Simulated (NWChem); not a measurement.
C₂H₂ClF; SMILES C=C(F)Cl

Computed with NWChem. The geometry was optimised at PBE0/def2-SVP. Level r2SCAN/def2-SVP: energy and gradient on several grids; changes count from the extra-fine grid, which is no exact limit either.

### Question
Which is the coarsest grid (fine; medium; coarse; xfine; xcoarse) from which on the energy stays within 500 μHa and each gradient component within 500 μHa/bohr of xfine?

### Answer
coarse.
| grid | size of the energy change (μHa) | largest change of a gradient component (μHa/bohr) | time, medium = 1 (rough) |
|---|---|---|---|
| xcoarse | 4000 | 5000 | 0.5 |
| coarse | 80 | 200 | about 1 |
| medium | 100 | 50 | about 1 |
| fine | < 10 | < 30 | about 1 |
| xfine | < 10 | < 30 | 2 |
